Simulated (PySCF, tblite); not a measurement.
**C5H19BrO5Si2, a solvent cluster: infrared bands, NMR shifts, interaction energy and core binding energies**

Aim: the infrared bands, NMR shifts, interaction energy and core binding energies of `O[Si@@H]1CC[Si@@H](Br)O1` with 3 × `CO`.

Computed with tblite 0.8.0 and PySCF 2.14.0; each step states its level. No surroundings beyond the atoms listed, unless a continuum is named. Atoms count from 0, parts from 1.

### Step 1. The system as given

32 atoms, charge 0, multiplicity 1; geometry: rigid parts in contact. Parts: 1 = atoms 0–13, `O[Si@@H]1CC[Si@@H](Br)O1`, charge 0; 2 = atoms 14–19, `CO`, charge 0; 3 = atoms 20–25, `CO`, charge 0; 4 = atoms 26–31, `CO`, charge 0.

### Step 2. Search for minima with GFN2-xTB

The job: settings as JSON, then the geometry in Å.

```
{"job": {"kind": "dock", "xc": "GFN2-xTB", "basis": "xTB"}, "charge": 0, "multiplicity": 1, "parts": [{"atoms": "0-13", "charge": 0, "multiplicity": 1}, {"atoms": "14-19", "charge": 0, "multiplicity": 1}, {"atoms": "20-25", "charge": 0, "multiplicity": 1}, {"atoms": "26-31", "charge": 0, "multiplicity": 1}]}
O     -1.632624     0.912629     1.844481
Si    -0.531467    -0.117392     1.279087
C     -0.938275    -0.670633    -0.493053
C      0.321991    -0.535458    -1.356029
Si     1.392500     0.800614    -0.543786
Br     3.503167     0.198476    -0.405391
O      0.828975     0.761803     0.966709
H     -1.677520     1.075794     2.782733
H     -0.104849    -1.170733     2.179562
H     -1.727641    -0.034152    -0.888075
H     -1.328251    -1.683426    -0.552804
H      0.867730    -1.481851    -1.364729
H      0.067748    -0.333590    -2.395143
H      1.325229     2.159060    -1.047996
C     -2.746869    -0.691179     5.595745
O     -2.371561    -0.104861     4.367692
H     -3.074405    -1.726680     5.468876
H     -1.865368    -0.678852     6.232921
H     -3.545725    -0.118967     6.077877
H     -3.087003    -0.224927     3.734049
C     -2.178993     3.274290    -0.697588
O     -3.038447     2.443722    -1.446649
H     -1.156963     3.254139    -1.091729
H     -2.559282     4.290418    -0.785025
H     -2.168518     2.987610     0.357342
H     -2.717033     1.536678    -1.374265
C     -4.853134    -0.857504    -0.070228
O     -4.051155     0.241599     0.276933
H     -4.776496    -1.091769    -1.137095
H     -4.483239    -1.704042     0.508201
H     -5.902874    -0.687001     0.182169
H     -4.395395     1.051348    -0.121084
```

With the program's defaults for keys left out, this is: GFN2-xTB search for minima from random contacts, gas phase.

Command:

```sh
$ OMP_NUM_THREADS=1 python cluster_run.py task.json out
```

This one command runs all jobs of the session in turn.

The program printed:

```text
step      E/eV     max force
  0   -1317.56572    0.141
  1   -1317.56733    0.088
  2   -1317.56959    0.113
  3   -1317.57081    0.076
  4   -1317.57174    0.072
  5   -1317.57310    0.088
  6   -1317.57454    0.096
  7   -1317.57625    0.085
  8   -1317.57808    0.084
  9   -1317.58008    0.106
 10   -1317.58217    0.131
 11   -1317.58426    0.110
 12   -1317.58613    0.074
 13   -1317.58766    0.086
 14   -1317.58905    0.089
 15   -1317.59090    0.095
 16   -1317.59393    0.138
 17   -1317.59854    0.183
 18   -1317.60420    0.208
 19   -1317.61052    0.188
 20   -1317.61603    0.163
 21   -1317.62205    0.203
 22   -1317.61860    0.891
 23   -1317.63761    0.438
 24   -1317.64696    0.250
 25   -1317.65756    0.801
 26   -1317.66611    0.157
 27   -1317.67133    0.138
 28   -1317.68100    0.455
 29   -1317.68696    0.131
 30   -1317.69127    0.107
 31   -1317.69569    0.111
 32   -1317.69865    0.138
 33   -1317.70413    0.163
 34   -1317.70916    0.180
 35   -1317.71382    0.128
 36   -1317.71754    0.199
 37   -1317.72094    0.116
 38   -1317.72442    0.137
 39   -1317.72828    0.114
 40   -1317.73070    0.124
 41   -1317.73414    0.131
 42   -1317.73712    0.113
 43   -1317.74020    0.106
 44   -1317.74291    0.095
 45   -1317.74604    0.141
 46   -1317.74981    0.163
 47   -1317.75432    0.171
 48   -1317.75921    0.145
 49   -1317.76417    0.151
 50   -1317.76947    0.175
 51   -1317.77467    0.199
 52   -1317.77998    0.149
 53   -1317.78457    0.142
 54   -1317.78925    0.155
 55   -1317.79373    0.195
 56   -1317.79885    0.156
 57   -1317.80302    0.106
 58   -1317.80651    0.109
 59   -1317.80881    0.122
 60   -1317.81207    0.105
 61   -1317.81552    0.145
 62   -1317.81884    0.135
 63   -1317.82249    0.140
 64   -1317.82676    0.140
 65   -1317.83310    0.159
 66   -1317.83923    0.159
 67   -1317.84452    0.191
 68   -1317.84769    0.157
 69   -1317.85241    0.132
 70   -1317.85844    0.147
 71   -1317.86619    0.180
 72   -1317.87285    0.349
 73   -1317.88186    0.258
 74   -1317.89230    0.216
 75   -1317.90546    0.223
 76   -1317.91401    0.228
 77   -1317.92268    0.281
 78   -1317.93039    0.218
 79   -1317.93701    0.162
 80   -1317.94291    0.138
 81   -1317.94947    0.174
 82   -1317.95514    0.236
 83   -1317.96070    0.177
 84   -1317.96652    0.160
 85   -1317.97131    0.169
 86   -1317.97542    0.159
 87   -1317.97857    0.133
 88   -1317.98221    0.110
 89   -1317.98591    0.101
 90   -1317.98942    0.118
 91   -1317.99291    0.126
 92   -1317.99676    0.112
 93   -1318.00057    0.105
 94   -1318.00381    0.116
 95   -1318.00672    0.139
 96   -1318.01008    0.135
 97   -1318.01460    0.156
 98   -1318.02135    0.141
 99   -1318.02781    0.145
100   -1318.03403    0.196
101   -1318.03942    0.200
102   -1318.04713    0.166
103   -1318.05437    0.138
104   -1318.06061    0.119
105   -1318.06437    0.151
106   -1318.06999    0.140
107   -1318.07519    0.153
108   -1318.07930    0.120
109   -1318.08296    0.107
110   -1318.08625    0.174
111   -1318.08788    0.280
112   -1318.09265    0.119
113   -1318.09713    0.122
114   -1318.10232    0.197
115   -1318.10782    0.199
116   -1318.11319    0.162
117   -1318.11829    0.132
118   -1318.12276    0.102
119   -1318.12598    0.099
120   -1318.12819    0.146
121   -1318.13080    0.074
122   -1318.13281    0.066
123   -1318.13410    0.066
124   -1318.13525    0.066
125   -1318.13661    0.058
126   -1318.13794    0.060
127   -1318.13912    0.054
128   -1318.14029    0.071
129   -1318.14177    0.083
130   -1318.14370    0.091
131   -1318.14602    0.090
132   -1318.14843    0.103
133   -1318.15076    0.117
134   -1318.15292    0.135
135   -1318.15441    0.211
136   -1318.15675    0.114
137   -1318.15880    0.130
138   -1318.16185    0.097
139   -1318.16408    0.095
140   -1318.16737    0.096
141   -1318.17083    0.100
142   -1318.17342    0.101
143   -1318.17597    0.129
144   -1318.17819    0.111
145   -1318.18041    0.095
146   -1318.18313    0.087
147   -1318.18519    0.087
148   -1318.18788    0.088
149   -1318.19042    0.088
150   -1318.19343    0.131
151   -1318.19646    0.132
152   -1318.19949    0.099
153   -1318.20253    0.137
154   -1318.20501    0.219
155   -1318.20861    0.152
156   -1318.21215    0.121
157   -1318.21681    0.205
158   -1318.21949    0.159
159   -1318.22225    0.110
160   -1318.22885    0.184
161   -1318.23112    0.186
162   -1318.23373    0.133
163   -1318.23733    0.114
164   -1318.23911    0.102
165   -1318.24126    0.111
166   -1318.24343    0.089
167   -1318.24525    0.114
168   -1318.24717    0.093
169   -1318.24886    0.088
170   -1318.25050    0.085
171   -1318.25195    0.086
172   -1318.25375    0.094
173   -1318.25531    0.093
174   -1318.25724    0.104
175   -1318.25936    0.114
176   -1318.26189    0.106
177   -1318.26372    0.125
178   -1318.26587    0.113
179   -1318.26776    0.112
180   -1318.27105    0.081
181   -1318.27301    0.106
182   -1318.27534    0.104
183   -1318.27750    0.117
184   -1318.28020    0.108
185   -1318.28419    0.097
186   -1318.28976    0.094
187   -1318.29149    0.114
188   -1318.29330    0.079
189   -1318.29495    0.102
190   -1318.29638    0.067
191   -1318.29775    0.090
192   -1318.29930    0.103
193   -1318.30143    0.100
194   -1318.30323    0.107
195   -1318.30515    0.110
196   -1318.30739    0.086
197   -1318.30929    0.102
198   -1318.31176    0.097
199   -1318.31412    0.132
200   -1318.31640    0.136
201   -1318.31640    0.136
202   -1318.32980    0.212
203   -1318.33837    0.167
204   -1318.34284    0.222
205   -1318.34498    0.234
206   -1318.34560    0.355
207   -1318.34566    0.384
208   -1318.35073    0.140
209   -1318.35252    0.119
210   -1318.35151    0.259
211   -1318.35514    0.072
212   -1318.35454    0.125
213   -1318.35603    0.134
214   -1318.35334    0.183
215   -1318.35532    0.218
216   -1318.35431    0.230
217   -1318.35790    0.093
218   -1318.35747    0.132
219   -1318.35895    0.043
220   -1318.35895    0.065
221   -1318.35945    0.043
222   -1318.35959    0.142
223   -1318.36035    0.051
224   -1318.36147    0.107
225   -1318.36182    0.238
226   -1318.36283    0.169
227   -1318.36447    0.155
228   -1318.36662    0.160
229   -1318.36309    0.285
230   -1318.36940    0.132
231   -1318.36989    0.142
232   -1318.37071    0.157
233   -1318.36945    0.341
234   -1318.37044    0.122
235   -1318.37094    0.177
236   -1318.37409    0.086
237   -1318.37390    0.127
238   -1318.37539    0.059
239   -1318.37523    0.109
240   -1318.37640    0.057
241   -1318.37566    0.150
242   -1318.37731    0.049
243   -1318.37666    0.127
244   -1318.37807    0.044
245   -1318.37769    0.083
246   -1318.37860    0.041
247   -1318.37851    0.057
248   -1318.37911    0.033
249   -1318.37910    0.070
250   -1318.37966    0.044
251   -1318.37960    0.095
252   -1318.38045    0.028
253   -1318.38057    0.071
254   -1318.38099    0.037
255   -1318.38114    0.061
256   -1318.38150    0.053
257   -1318.38162    0.098
258   -1318.38207    0.037
259   -1318.38218    0.077
260   -1318.38254    0.032
261   -1318.38261    0.063
262   -1318.38310    0.035
263   -1318.38330    0.030
264   -1318.38362    0.031
265   -1318.38391    0.048
266   -1318.38411    0.052
267   -1318.38444    0.054
268   -1318.38476    0.060
269   -1318.38511    0.059
270   -1318.38549    0.041
271   -1318.38540    0.054
272   -1318.38570    0.069
273   -1318.38569    0.065
274   -1318.38593    0.031
275   -1318.38586    0.050
276   -1318.38608    0.035
277   -1318.38609    0.031
278   -1318.38621    0.014

distinct minima (kcal/mol above the one taken): 0.00 2.53
binding energy -28.854 kcal/mol
```

Run time: 46 s. Hardware: 1 thread of Arm Neoverse V1, shared host.

Step by step:

```
step  energy from step 0 (eV)  largest force (eV/Å)
   0                   0.0000                0.1406
  11                  -0.0185                0.1098
  22                  -0.0529                0.8906
  33                  -0.1384                0.1633
  44                  -0.1772                0.0948
  55                  -0.2280                0.1954
  66                  -0.2735                0.1585
  77                  -0.3570                0.2805
  88                  -0.4165                0.1094
  99                  -0.4621                0.1444
 110                  -0.5205                0.1740
 121                  -0.5651                0.0740
 132                  -0.5827                0.1033
 143                  -0.6102                0.1290
 154                  -0.6393                0.2190
 165                  -0.6755                0.1107
 176                  -0.6962                0.1061
 187                  -0.7258                0.1131
 198                  -0.7460                0.0966
 209                  -0.7868                0.1188
 220                  -0.7932                0.0651
 231                  -0.8042                0.1418
 242                  -0.8116                0.0483
 253                  -0.8148                0.0708
 264                  -0.8179                0.0316
 275                  -0.8201                0.0501
 278                  -0.8205                0.0139
```

Distances of close pairs at the start and the end, largest changes first:

```
   bond  before (Å)  after (Å)  change (Å)
  O0–H7       0.953      0.984      +0.031
O15–H19       0.963      0.985      +0.022
O27–H31       0.966      0.985      +0.020
 Si1–O6       1.650      1.665      +0.016
 O0–Si1       1.610      1.598      -0.012
 Si4–O6       1.613      1.624      +0.012
Si4–Br5       2.199      2.206      +0.007
O21–H25       0.965      0.971      +0.006
```

Contacts between the parts in the structure taken on (a selection, picked against the atoms' radii; other short pairs can be missing):

```
    atoms  distance (Å)  kind (by distance and angle)  angle (°)
 H7···O15          1.68                 hydrogen bond        172
H31···O21          1.74                 hydrogen bond        174
H19···O27          1.74                 hydrogen bond        167
 H25···O6          1.87                 hydrogen bond        157
```

Minima and a leading contact of each: 0.00 kcal/mol, H7···O15 1.68 Å (hydrogen bond); 2.53 kcal/mol, H7···O27 1.75 Å (hydrogen bond).

### Step 3. Harmonic vibrations: GFN2-xTB

The job: settings as JSON, then the geometry in Å.

```
{"job": {"kind": "ir", "xc": "GFN2-xTB", "basis": "xTB"}, "charge": 0, "multiplicity": 1, "parts": [{"atoms": "0-13", "charge": 0, "multiplicity": 1}, {"atoms": "14-19", "charge": 0, "multiplicity": 1}, {"atoms": "20-25", "charge": 0, "multiplicity": 1}, {"atoms": "26-31", "charge": 0, "multiplicity": 1}]}
O     -0.840172     1.079963     2.616210
Si     0.140208     0.154249     1.757774
C     -0.481211    -1.567059     1.231613
C      0.136108    -1.890809    -0.135937
Si     0.320873    -0.228327    -1.028303
Br     2.313302    -0.036975    -1.955164
O      0.287611     0.798899     0.229325
H     -1.807985     0.931967     2.716694
H      1.460130     0.232393     2.353978
H     -1.568023    -1.522834     1.116582
H     -0.270200    -2.360885     1.948222
H      1.121602    -2.343725     0.005363
H     -0.465425    -2.618945    -0.680477
H     -0.674442     0.214605    -1.982999
C     -3.763858    -0.599342     3.391948
O     -3.445291     0.581523     2.690737
H     -3.082516    -1.415675     3.134143
H     -3.666038    -0.378522     4.453633
H     -4.791561    -0.912448     3.187588
H     -3.513769     0.408344     1.723381
C     -2.089099     3.602416     0.707093
O     -1.828224     2.565956    -0.218480
H     -1.367311     4.415355     0.592690
H     -3.086587     3.979625     0.486507
H     -2.057429     3.233269     1.734675
H     -0.968419     2.169441    -0.002136
C     -4.421979     0.304154    -0.808262
O     -3.270998     0.271954     0.004864
H     -4.155515     0.379697    -1.865827
H     -4.961422    -0.629157    -0.645043
H     -5.071360     1.144171    -0.544211
H     -2.774884     1.112651    -0.129622
```

Level: GFN2-xTB harmonic vibrations, gas phase.

The program printed:

```text
mode    cm-1     km/mol
  1      13.4      0.72
  2      26.0      2.61
  3      32.2      0.49
  4      44.8      5.31
  5      55.1      3.44
  6      57.6      1.85
  7      69.7      1.21
  8      74.0      0.60
  9      80.6      1.61
 10      94.1      1.54
 11     102.5      4.81
 12     113.7      1.67
 13     120.3     11.27
 14     126.9      1.32
 15     139.7      2.49
 16     143.3      7.59
 17     148.7      5.52
 18     181.1     10.01
 19     194.8      5.01
 20     215.8      5.72
 21     238.2      6.83
 22     274.5     21.92
 23     289.1     33.07
 24     312.3     52.36
 25     332.2     26.18
 26     378.9     18.54
 27     473.5     31.35
 28     573.8     17.54
 29     599.2     39.03
 30     630.1     81.49
 31     664.3    216.41
 32     683.3    130.85
 33     693.2    128.06
 34     722.0    288.91
 35     723.9    148.63
 36     762.7    294.07
 37     776.2    106.53
 38     784.2     75.43
 39     786.9    101.96
 40     820.8     45.59
 41     921.3    357.83
 42     991.6    379.68
 43    1003.6    100.32
 44    1044.5      6.64
 45    1056.6    184.50
 46    1063.3    137.22
 47    1066.4    122.60
 48    1076.3     51.39
 49    1092.3      0.40
 50    1101.6      2.21
 51    1108.9      2.33
 52    1140.0      5.43
 53    1140.9      2.66
 54    1141.3      3.50
 55    1141.8      2.18
 56    1267.0      6.65
 57    1285.0      5.31
 58    1326.2    125.25
 59    1344.7    173.57
 60    1361.7     87.17
 61    1414.2      3.14
 62    1416.8      4.61
 63    1420.0      9.54
 64    1473.1      0.58
 65    1475.4      3.92
 66    1482.4      3.95
 67    1484.1      3.12
 68    1485.8      3.57
 69    1486.1      3.40
 70    1488.8      4.13
 71    1491.5      1.74
 72    2378.5    119.16
 73    2385.2    391.41
 74    2941.7     12.32
 75    2942.8     15.30
 76    2944.4     43.68
 77    2953.5    143.75
 78    2957.6    117.04
 79    2958.6     77.67
 80    2962.4     72.10
 81    2975.5     27.59
 82    2981.3     72.89
 83    2987.8    536.10
 84    2991.0    207.91
 85    3011.6     87.78
 86    3025.2     41.52
 87    3028.4     63.59
 88    3104.2   1083.86
 89    3160.0    621.68
 90    3394.8    366.23
```

Run time: 4.6 s. Hardware: 1 thread of Arm Neoverse V1, shared host; peak memory 0.19 GiB.

The strongest bands and the atoms that carry them:

```
cm⁻¹  km/mol               atoms
 992   379.7    H7 65 %, O0 17 %
2385   391.4            H13 88 %
2988   536.1   H7 46 %, H10 31 %
3104  1083.9  H31 59 %, H19 24 %
3160   621.7  H19 59 %, H31 31 %
3395   366.2            H25 93 %
```

Strongest bands of the parts alone (cm⁻¹, km/mol): part 1: 713 (329), 820 (406), 951 (515); part 2: 374 (152), 1031 (86), 2918 (68); part 3: 374 (152), 1031 (86), 2918 (68); part 4: 374 (152), 1031 (86), 2918 (68).

On forming the cluster at 298.15 K and 1 atm (harmonic, kcal/mol): zero-point energy +3.76, all enthalpy terms beyond the electronic energy +3.89, −TΔS +33.08.

[end of part 1 of 4]
